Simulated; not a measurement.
# FHOSn: molecular dynamics

The plan is to follow the molecule's vibrations and see whether its bonds hold. The start is relaxed first. Runs: 250 steps of 0.5 fs under a Nosé-Hoover thermostat at 400 K; 250 steps of 1 fs under a Nosé-Hoover thermostat at 1000 K. SMILES of the start: [OH][Sn][F].

Program: an electronic-structure code. Level of theory: RKS PBE-D4/def2-SVP. These are calculated values, not measurements.

**1. Starting point**

Bond lengths: O1–Sn2 1.926 Å, Sn2–F3 1.911 Å, O1–H4 0.966 Å. Angles: O1–Sn2–F3 108.3°, Sn2–O1–H4 106.9°.

As a file:

```xyz
4

O    -0.4305    0.8297   -0.4801
Sn    0.0203   -0.8765    0.2919
F     1.7877   -0.7604    1.0103
H    -1.3220    0.7469   -0.8423
```

**2. Preparing the start**

The input, input.yaml:

```yaml
crystal:
  periodic: [false, false, false]
  atoms:
    - { symbol: O, position_ang: [-0.4305, 0.8297, -0.4801] }
    - { symbol: Sn, position_ang: [0.0203, -0.8765, 0.2919] }
    - { symbol: F, position_ang: [1.7877, -0.7604, 1.0103] }
    - { symbol: H, position_ang: [-1.322, 0.7469, -0.8423] }
basis:
  gaussian: { orbitals: def2-SVP }
hamiltonian:
  xc: pbe
  dispersion: d4
relax:
  f_tol: 0.02
  max_steps: 40
```

Launch:

```bash
$ dft run input.yaml --threads 1 --pin off --max-ram 2048MiB --backend cpu --events-out ev --progress --plain --runs-dir out
```

The program printed (excerpt; [...] marks lines left out):

```text
Warning: RAYON_NUM_THREADS=1 ignored (pool sized by the plan → 1); use --threads N
[...]
Functional definition: PBE
[...]
640 factors; their error is unknown
[...]
mean field -10604.33308030 eV, -389.7020528259 hartree, gradient 6.2e-5 eV, S^2 0.000000; 0 other end points of the search recorded, 0 dependent functions left out
[...]
reference -10604.33311064 eV, -389.7020539408 hartree; 20, 20 occupied and 39, 39 virtual orbitals, 640 factors
relax step   1: F+E_penalty+E_count = -10604.39345704 eV  Δ(F+E_penalty+E_count) = +0.000e0 eV  max|allowed force component| = 2.944e0 eV/Å  Δτ_max = 0.0000 Å  (24 SCF iters, accepted)
[...]
relax step   4: F+E_penalty+E_count = -10604.69448488 eV  Δ(F+E_penalty+E_count) = -6.527e-4 eV  max|allowed force component| = 3.504e-2 eV/Å  Δτ_max = 0.0135 Å  (25 SCF iters, accepted)
[...]
relax step   5: F+E_penalty+E_count = -10604.69458117 eV  Δ(F+E_penalty+E_count) = -9.629e-5 eV  max|allowed force component| = 1.226e-2 eV/Å  Δτ_max = 0.0037 Å  (25 SCF iters, accepted)
640 factors; their error is unknown
mean field -10604.63370518 eV, -389.7131005866 hartree, gradient 6.7e-5 eV, S^2 0.000000; 1 other end points of the search recorded, 0 dependent functions left out
[...]
reference -10604.63373551 eV, -389.7131017010 hartree; 20, 20 occupied and 39, 39 virtual orbitals, 640 factors
Total energy: -10604.69461150 eV, -389.7153388524 hartree
Atom 0 at    -0.384549     0.776305    -0.445012 Å, force     0.000578    -0.009003     0.002576 eV/Å
Atom 1 at    -0.052054    -1.065775     0.323928 Å, force    -0.012261     0.002847    -0.006437 eV/Å
Atom 2 at     1.763620    -0.615377     0.951922 Å, force     0.011398     0.003709     0.003935 eV/Å
Atom 3 at    -1.271517     0.844548    -0.851038 Å, force     0.000286     0.002447    -0.000074 eV/Å
Dipole moment:    -0.698269    -0.374569    -0.173464 e Å
```

Run time: 19 s. Hardware: 1 thread of Intel Xeon at 2.50GHz (Skylake/Cascade Lake), shared host; peak memory 0.13 GiB.

The steps of the relaxation:

| step | energy from step 1 (eV) | largest force component (eV/Å) |
| --- | --- | --- |
| 1 | 0.0000 | 2.9444 |
| 2 | -0.2926 | 0.4958 |
| 3 | -0.3004 | 0.0741 |
| 4 | -0.3010 | 0.0350 |
| 5 | -0.3011 | 0.0123 |

Step 1 is the start.

After: Bond lengths: O1–Sn2 2.024 Å, Sn2–F3 1.973 Å, O1–H4 0.978 Å. Angles: O1–Sn2–F3 93.7°, Sn2–O1–H4 111.7°.

**3. Run 1**

250 steps of 0.5 fs under a Nosé-Hoover thermostat at 400 K, from the relaxed start.

The input, input.yaml:

```yaml
crystal:
  periodic: [false, false, false]
  atoms:
    - { symbol: O, position_ang: [-0.384549, 0.776305, -0.445012] }
    - { symbol: Sn, position_ang: [-0.052054, -1.065775, 0.323928] }
    - { symbol: F, position_ang: [1.76362, -0.615377, 0.951922] }
    - { symbol: H, position_ang: [-1.271517, 0.844548, -0.851038] }
basis:
  gaussian: { orbitals: def2-SVP }
hamiltonian:
  xc: pbe
  dispersion: d4
md:
  timestep: 0.5
  n_steps: 250
  ensemble: nvt_nose_hoover
  temperature: 400.0
  initial_velocities: maxwell_boltzmann
  seed: 770921
  nose_hoover: { tau: 100.0, chain_length: 5 }
```

Launch:

```bash
$ dft run input.yaml --threads 1 --pin off --max-ram 2048MiB --backend cpu --events-out ev --progress --plain --runs-dir out
```

The program printed (excerpt; [...] marks lines left out):

```text
Warning: RAYON_NUM_THREADS=1 ignored (pool sized by the plan → 1); use --threads N
[...]
[... 1 set-up line as earlier in the session ...]
[...]
640 factors; their error is unknown
[...]
mean field -10604.63374542 eV, -389.7131020653 hartree, gradient 3.7e-5 eV, S^2 0.000000; 0 other end points of the search recorded, 0 dependent functions left out
[...]
reference -10604.63377565 eV, -389.7131031762 hartree; 20, 20 occupied and 39, 39 virtual orbitals, 640 factors
md step     0: t =     0.00 fs  T =   400.0 K  F+E_penalty+E_count = -10604.69462141 eV  E_kin = 0.103408 eV  conserved = -10604.59121341 eV  (25 SCF iters)
[...]
md step    19: t =     9.50 fs  T =   241.5 K  F+E_penalty+E_count = -10604.65343852 eV  E_kin = 0.062439 eV  conserved = -10604.59112226 eV  (27 SCF iters)
[...]
md step    38: t =    19.00 fs  T =   144.9 K  F+E_penalty+E_count = -10604.62783805 eV  E_kin = 0.037448 eV  conserved = -10604.59089553 eV  (25 SCF iters)
[...]
md step    57: t =    28.50 fs  T =   178.0 K  F+E_penalty+E_count = -10604.63506659 eV  E_kin = 0.046029 eV  conserved = -10604.59055732 eV  (25 SCF iters)
[...]
md step    74: t =    37.00 fs  T =   189.4 K  F+E_penalty+E_count = -10604.63687189 eV  E_kin = 0.048963 eV  conserved = -10604.59087123 eV  (25 SCF iters)
md step    75: t =    37.50 fs  T =   149.3 K  F+E_penalty+E_count = -10604.62604760 eV  E_kin = 0.038602 eV  conserved = -10604.59049297 eV  (25 SCF iters)
```

**4. The output, continued: dynamics from the start**

Output, continued (excerpt; [...] marks lines left out):

```text
md step    76: t =    38.00 fs  T =   125.0 K  F+E_penalty+E_count = -10604.61943717 eV  E_kin = 0.032307 eV  conserved = -10604.59024780 eV  (25 SCF iters)
[...]
md step   100: t =    50.00 fs  T =   280.5 K  F+E_penalty+E_count = -10604.65722678 eV  E_kin = 0.072507 eV  conserved = -10604.59093748 eV  (25 SCF iters)
[...]
md step   124: t =    62.00 fs  T =   181.7 K  F+E_penalty+E_count = -10604.62732607 eV  E_kin = 0.046976 eV  conserved = -10604.59067633 eV  (25 SCF iters)
[...]
md step   148: t =    74.00 fs  T =   125.7 K  F+E_penalty+E_count = -10604.60805698 eV  E_kin = 0.032501 eV  conserved = -10604.59022046 eV  (25 SCF iters)
[...]
md step   170: t =    85.00 fs  T =   336.2 K  F+E_penalty+E_count = -10604.65774503 eV  E_kin = 0.086910 eV  conserved = -10604.59117517 eV  (25 SCF iters)
md step   171: t =    85.50 fs  T =   355.1 K  F+E_penalty+E_count = -10604.66219102 eV  E_kin = 0.091796 eV  conserved = -10604.59120375 eV  (25 SCF iters)
```

**5. More of the same log: dynamics from the start**

The log, continued (excerpt; [...] marks lines left out):

```text
md step   172: t =    86.00 fs  T =   342.6 K  F+E_penalty+E_count = -10604.65828231 eV  E_kin = 0.088575 eV  conserved = -10604.59099116 eV  (25 SCF iters)
[...]
md step   191: t =    95.50 fs  T =   370.1 K  F+E_penalty+E_count = -10604.65522912 eV  E_kin = 0.095679 eV  conserved = -10604.59061948 eV  (25 SCF iters)
[...]
md step   210: t =   105.00 fs  T =   161.4 K  F+E_penalty+E_count = -10604.59246429 eV  E_kin = 0.041726 eV  conserved = -10604.59028242 eV  (25 SCF iters)
[...]
md step   229: t =   114.50 fs  T =   283.1 K  F+E_penalty+E_count = -10604.61544824 eV  E_kin = 0.073183 eV  conserved = -10604.59011158 eV  (25 SCF iters)
[...]
md step   248: t =   124.00 fs  T =   182.7 K  F+E_penalty+E_count = -10604.57678336 eV  E_kin = 0.047233 eV  conserved = -10604.58991241 eV  (25 SCF iters)
md step   249: t =   124.50 fs  T =   188.0 K  F+E_penalty+E_count = -10604.57790804 eV  E_kin = 0.048612 eV  conserved = -10604.59001181 eV  (25 SCF iters)
[...]
md step   250: t =   125.00 fs  T =   221.9 K  F+E_penalty+E_count = -10604.58653852 eV  E_kin = 0.057361 eV  conserved = -10604.59028766 eV  (27 SCF iters)
Total energy: -10604.58656921 eV, -389.7113683717 hartree
Atom 0 at    -0.322349     0.794361    -0.439186 Å, force    -1.239677     0.339859    -0.264894 eV/Å
Atom 1 at    -0.063651    -1.082693     0.324395 Å, force     0.645288     0.895811     0.019550 eV/Å
Atom 2 at     1.780663    -0.541897     0.938428 Å, force    -0.711370    -0.370609    -0.224291 eV/Å
Atom 3 at    -1.214203     1.165429    -0.744151 Å, force     1.305759    -0.865061     0.469635 eV/Å
Dipole moment:    -0.767235    -0.347877    -0.146666 e Å
```

Wall time 8.9 min (1 thread of Intel Xeon at 2.50GHz (Skylake/Cascade Lake), shared host); peak memory 0.11 GiB.

**6. The trajectory**

The trajectory, every 13 steps (energies from step 0):

```
time (fs)  T (K)  potential energy change (meV/atom)  conserved energy change (meV/atom)
      0.0    400                                 0.0                                0.00
      6.5    202                                13.0                                0.21
     13.0    190                                13.6                                0.01
     19.5    110                                19.0                                0.17
     26.0    195                                13.7                                0.11
     32.5    195                                13.9                                0.12
     39.0    161                                16.4                                0.15
     45.5    260                                10.2                                0.02
     52.0    197                                15.1                                0.21
     58.5    264                                11.1                                0.02
     65.0    128                                20.7                                0.24
     71.5    202                                16.2                                0.08
     78.0    153                                20.3                                0.19
     84.5    289                                12.2                                0.09
     91.0    398                                 6.7                                0.08
     97.5    298                                15.1                                0.22
    104.0    261                                18.8                                0.08
    110.5    185                                25.0                                0.33
    117.0    455                                 9.2                                0.04
    123.5    212                                27.5                                0.30
    125.0    222                                27.0                                0.23
```

time (fs), T (K) and a bar:
```
      0.0        400 ##############################
      5.5        269 #################
     11.0        122 ###
     16.5         94 
     21.5        172 ########
     27.0        251 ###############
     32.5        195 ##########
     38.0        125 ###
     43.5        159 ######
     49.0        303 ####################
     54.5        297 ####################
     60.0        160 ######
     65.0        128 ###
     70.5        126 ###
     76.0        226 #############
     81.5        284 ###################
     87.0        275 ##################
     92.5        330 #######################
     98.0        335 ########################
    103.5        290 ###################
    108.5        282 ##################
    114.0        313 #####################
    119.5        315 ######################
    125.0        222 #############
```

Maxima of the velocity power spectrum (cm⁻¹, relative height; resolution about 530 cm⁻¹): 530 (100), 3670 (56).

**7. Frames from the trajectory**

Positions (Å) and forces (eV/Å):

```xyz
4
time_fs=15.5 T=69 dE=0.0867
O    -0.410    0.785   -0.484   -1.495   -0.200    0.168
Sn   -0.054   -1.064    0.322    0.775    0.456    0.218
F     1.808   -0.632    0.985   -0.802   -0.184   -0.360
H    -1.419    0.866   -0.576    1.522   -0.072   -0.026
4
time_fs=31.0 T=252 dE=0.0402
O    -0.443    0.754   -0.484    0.585    0.099    0.208
Sn   -0.045   -1.056    0.323   -0.312   -0.181   -0.007
F     1.772   -0.667    0.981    0.114    0.149   -0.068
H    -1.378    0.966   -0.624   -0.387   -0.067   -0.133
4
time_fs=47.0 T=187 dE=0.0613
O    -0.452    0.749   -0.463    1.664    0.304    0.618
Sn   -0.040   -1.050    0.324   -0.865   -0.702   -0.135
F     1.750   -0.685    0.970    0.781    0.340    0.222
H    -1.317    0.767   -0.845   -1.580    0.058   -0.704
4
time_fs=62.5 T=216 dE=0.0583
O    -0.450    0.787   -0.454   -0.475   -0.488   -0.485
Sn   -0.050   -1.057    0.323    0.504    0.111    0.155
F     1.802   -0.666    0.978   -0.517   -0.006   -0.149
H    -1.222    0.610   -1.059    0.488    0.383    0.479
4
time_fs=78.0 T=153 dE=0.0811
O    -0.436    0.786   -0.453   -0.720   -0.002   -0.830
Sn   -0.053   -1.063    0.324    0.407    0.405   -0.032
F     1.806   -0.643    0.972   -0.672   -0.046   -0.213
H    -1.186    0.900   -1.120    0.984   -0.357    1.075
4
time_fs=94.0 T=447 dE=0.0170
O    -0.380    0.758   -0.443    0.376    0.293    0.064
Sn   -0.049   -1.063    0.325   -0.634   -0.460   -0.109
F     1.740   -0.621    0.942    0.638    0.175    0.207
H    -1.256    0.887   -0.835   -0.380   -0.008   -0.162
4
time_fs=109.5 T=217 dE=0.0907
O    -0.328    0.770   -0.443    1.138   -0.044    0.262
Sn   -0.055   -1.070    0.324   -0.087   -0.302    0.064
F     1.733   -0.580    0.932    0.516   -0.056    0.168
H    -1.270    0.795   -0.562   -1.567    0.402   -0.493
4
time_fs=125.0 T=222 dE=0.1081
O    -0.322    0.794   -0.439   -1.240    0.340   -0.265
Sn   -0.064   -1.083    0.324    0.645    0.896    0.020
F     1.781   -0.542    0.938   -0.711   -0.371   -0.224
H    -1.214    1.165   -0.744    1.306   -0.865    0.470
```

On run 1: Against a set 400 K the second half averages 268 K with a spread of 93 K; 16 meV/atom has gone into potential energy, and a thermostat that acts over some 100 fs has not made it up in 125 fs. The conserved energy strays from its start by at most 0.35 meV/atom, 2.3 % of the mean kinetic energy, fair for a step of 0.5 fs. The bonds all hold.

(Continued in part 2 of 2.)
